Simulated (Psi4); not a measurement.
# B3LYP/6-31G(d) (Cartesian functions) run of GaH2ClO (SMILES [OH][GaH][Cl])

Aim: the vertical singlet–triplet gap of GaH2ClO at B3LYP/6-31G* (Cartesian functions), from 2 runs. 

The results are computed with Psi4 1.11.

1 further run of the same task is left out (set aside as unsound or not needed). Runs told in other sessions of the task aren't counted.

### 1 The system as given

The species is GaH2ClO (5 atoms), meant as a singlet with charge 0. SMILES: `[OH][GaH][Cl]`. Geometry: relaxed at PBE0-D4/def2-TZVP. This is one conformer, not always the lowest.

Bond lengths: O1–Ga2 1.772 Å, Ga2–Cl3 2.145 Å, O1–H4 0.960 Å, Ga2–H5 1.541 Å. Angles: O1–Ga2–Cl3 115.0°, O1–Ga2–H5 122.5°, Cl3–Ga2–H5 122.5°, Ga2–O1–H4 113.5°.

### 2 The energy at B3LYP/6-31G(d) (Cartesian functions)

Contents of input.json:

```json
{
 "schema_name": "qcschema_input",
 "schema_version": 1,
 "molecule": {
  "schema_name": "qcschema_molecule",
  "schema_version": 2,
  "symbols": ["O", "Ga", "Cl", "H", "H"],
  "geometry": [-2.17772039, 0.97509868, -0.93900491, 0.88817128, 0.39325201, 0.27627796, 1.75272098, -3.50846552, 0.9535558, -3.160189, -0.53252482, -1.17597657, 2.79150343, 2.53336684, 0.80672408],
  "molecular_charge": 0,
  "molecular_multiplicity": 1,
  "fix_symmetry": "c1",
  "fix_com": true,
  "fix_orientation": true
 },
 "driver": "energy",
 "model": {
  "method": "b3lyp",
  "basis": "6-31G*"
 },
 "keywords": {
  "puream": false,
  "e_convergence": 1e-09,
  "d_convergence": 1e-08,
  "scf_type": "pk",
  "dft_radial_points": 99,
  "dft_spherical_points": 590,
  "scf_properties": ["MULLIKEN_CHARGES", "QUADRUPOLE", "MAYER_INDICES"]
 }
}
```

Run with:

```sh
$ psi4 --qcschema input.json -n 1 --memory 2200MB
```

stdout:

```text
[...]
  Running in c1 symmetry.
[...]
  Nuclear repulsion =  255.054728156434294
[...]
  Multiplicity = 1
[...]
  Nalpha       = 29
  Nbeta        = 29
[...]
    Number of basis functions: 73
[...]
   @RKS iter   1: -2459.14807502161148   -1.27468e+00   4.39596e-02 ADIIS/DIIS
[...]
   @RKS iter  13: -2461.32309832857572    9.09495e-13   4.07354e-09 DIIS
[...]
    Orbital Energies [Eh]
    ---------------------
    Doubly Occupied:
       1A   -372.603294     2A   -101.534591     3A    -45.986974
       4A    -40.744724     5A    -40.741240     6A    -40.739946
       7A    -19.160852     8A     -9.452482     9A     -7.213216
      10A     -7.208451    11A     -7.207631    12A     -5.556560
      13A     -3.843745    14A     -3.837181    15A     -3.833735
      16A     -0.999446    17A     -0.883768    18A     -0.873715
      19A     -0.871909    20A     -0.870814    21A     -0.861502
      22A     -0.798521    23A     -0.515173    24A     -0.436755
      25A     -0.370171    26A     -0.343377    27A     -0.339841
      28A     -0.318010    29A     -0.315339
[...]
  @RKS Final Energy: -2461.32309832857572
   => Energetics <=
    Nuclear Repulsion Energy =            255.0547281564342939
    One-Electron Energy =               -3931.7701598665594247
    Two-Electron Energy =                1306.1229531568062612
    DFT Exchange-Correlation Energy =     -90.7306197752573951
    Empirical Dispersion Energy =           0.0000000000000000
    VV10 Nonlocal Energy =                  0.0000000000000000
    Total Energy =                      -2461.3230983285761795
[...]
 Multipole Moments:
 ------------------------------------------------------------------------------------
     Multipole            Electronic (a.u.)      Nuclear  (a.u.)        Total (a.u.)
 ------------------------------------------------------------------------------------
 L = 1.  Multiply by 2.5417464519 to convert [e a0] to [Debye]
 Dipole X            :        -39.5986196           39.5391176           -0.0595019
 Dipole Y            :         37.8359670          -37.6514701            0.1844969
 Dipole Z            :        -16.9325719           16.8937736           -0.0387983
 Magnitude           :                                                    0.1976990
 L = 2.  Multiply by 1.3450342976 to convert [e a0^2] to [Debye ang]
 Quadrupole XX       :       -158.1641568          132.3978338          -25.7663230
 Quadrupole XY       :        105.3266791         -101.9447667            3.3819125
[...]
  Mulliken Charges: (a.u.)
   Center  Symbol    Alpha    Beta     Spin     Total
       1     O     4.36216  4.36216  0.00000 -0.72431
       2    GA    15.29953 15.29953  0.00000  0.40094
       3    CL     8.58870  8.58870  0.00000 -0.17740
       4     H     0.28773  0.28773  0.00000  0.42454
       5     H     0.46188  0.46188  0.00000  0.07623
   Total alpha = 29.00000, Total beta = 29.00000, Total charge = -0.00000
  Mayer Bond Indices:
[...]
```

The result, in JSON:

```text
{
 "driver": "energy",
 "model": {
  "method": "b3lyp",
  "basis": "6-31G*"
 },
 "success": true,
 "return_result": -2461.3230983285757,
 "properties": {
  "calcinfo_nbasis": 73,
  "calcinfo_nmo": 73,
  "calcinfo_nalpha": 29,
  "calcinfo_nbeta": 29,
  "calcinfo_natom": 5,
  "nuclear_repulsion_energy": 255.0547281564343,
  "return_energy": -2461.3230983285757,
  "scf_one_electron_energy": -3931.7701598665594,
  "scf_two_electron_energy": 1306.1229531568063,
  "scf_xc_energy": -90.7306197752574,
  "scf_dipole_moment": [-0.05950193909417578, 0.1844968860152747, -0.03879829239557253],
  "scf_total_energy": -2461.3230983285757,
  "scf_iterations": 13
 }
}
```

Wall time 6.9 s (1 thread of Intel Xeon 6975P-C (Granite Rapids), shared host); peak memory 0.74 GiB.

### 3 The triplet: energy and gradient at UB3LYP/6-31G(d) (Cartesian functions)

Contents of clgah2o_ase.py:

```python
import numpy as np
from ase.calculators.psi4 import Psi4
from ase import Atoms

mol = Atoms(['O', 'Ga', 'Cl', 'H', 'H'], positions=[
    [-1.152400, 0.516000, -0.496900],
    [0.470000, 0.208100, 0.146200],
    [0.927500, -1.856600, 0.504600],
    [-1.672300, -0.281800, -0.622300],
    [1.477200, 1.340600, 0.426900],
])
calc = Psi4(atoms=mol, method='b3lyp', basis='6-31G*', memory='2200MB', num_threads=1, charge=0, multiplicity=3, label='psi4-calc', reference='uks')
calc.psi4.set_options({'puream': False, 'e_convergence': 1e-09, 'd_convergence': 1e-08, 'scf_type': 'pk', 'dft_radial_points': 99, 'dft_spherical_points': 590, 'maxiter': 100})
mol.calc = calc

forces = mol.get_forces()
print(f'energy: {mol.get_potential_energy():.6f} eV')
print('forces / eV A^-1')
print(np.round(forces, 5))
```

Run with:

```sh
$ python clgah2o_ase.py
```

psi4-calc.dat, cut to the lines that bear on the results:

```text
[...]
  Running in c1 symmetry.
[...]
  Nuclear repulsion =  255.054728086578365
[...]
  Multiplicity = 3
[...]
  Nalpha       = 30
  Nbeta        = 28
[...]
    Number of basis functions: 73
[...]
   @UKS iter   1: -2458.59383914395357   -7.20449e-01   4.49753e-02 DIIS/ADIIS
[...]
   @UKS iter  41: -2461.09126181668080    1.62800e-10   9.89131e-09 DIIS
[...]
   @S^2 Observed:                2.007749835E+00
[...]
  @UKS Final Energy: -2461.09126181668080
   => Energetics <=
    Nuclear Repulsion Energy =            255.0547280865783648
    One-Electron Energy =               -3931.0360512196939453
    Two-Electron Energy =                1305.5778722216923597
    DFT Exchange-Correlation Energy =     -90.6878109052581891
    Empirical Dispersion Energy =           0.0000000000000000
    VV10 Nonlocal Energy =                  0.0000000000000000
    Total Energy =                      -2461.0912618166812535
  UHF NO Occupations:
  HONO-2 :   28  A 1.9977396
  HONO-1 :   29  A 1.0000000
[...]
 Multipole Moments:
 ------------------------------------------------------------------------------------
     Multipole            Electronic (a.u.)      Nuclear  (a.u.)        Total (a.u.)
 ------------------------------------------------------------------------------------
 L = 1.  Multiply by 2.5417464519 to convert [e a0] to [Debye]
 Dipole X            :          2.0145351           -1.9985696            0.0159654
 Dipole Y            :          0.3936817           -0.5554586           -0.1617769
 Dipole Z            :          0.7280602           -0.7081602            0.0198999
 Magnitude           :                                                    0.1637763
[...]
  -Total Gradient:
     Atom            X                  Y                   Z
    ------   -----------------  -----------------  -----------------
       1        0.049091884483    -0.037574225751     0.022025986584
       2       -0.012701815718    -0.009072004494    -0.004089633737
       3       -0.018738076772     0.065898958929    -0.012986345785
       4        0.011530640184     0.017967713427     0.002755945872
       5       -0.029158658395    -0.037222257732    -0.007696685408
[...]
```

Standard output:

```text
energy: -66969.704366 eV
forces / eV A^-1
[[-2.52441  1.93214 -1.13262]
 [ 0.65315  0.4665   0.2103 ]
 [ 0.96355 -3.38866  0.66778]
 [-0.59293 -0.92394 -0.14172]
 [ 1.4994   1.91405  0.39578]]
```

Wall time 29 s (1 thread of Intel Xeon 6975P-C (Granite Rapids), shared host); peak memory 0.78 GiB.

### 4 What came out

At B3LYP/6-31G* (Cartesian functions):

| quantity | value |
| --- | --- |
| singlet: total energy | -2461.32310 Eh |
| singlet: dipole moment | 0.50 D |
| singlet: HOMO energy | -8.58 eV |
| singlet: LUMO energy | -1.33 eV |
| singlet: HOMO–LUMO gap | 7.25 eV |
| triplet: total energy | -2461.09126 Eh |
| triplet: dipole moment | 0.42 D |
| triplet: HOMO energy (highest over α and β) | -2.68 eV |
| triplet: ⟨S²⟩ | 2.008 |
| triplet: largest force on an atom | 3.586 eV/Å |
| vertical energy of the triplet above the singlet | 6.309 eV |

In words: At this shape the triplet lies 6.31 eV (145 kcal/mol) above the singlet.
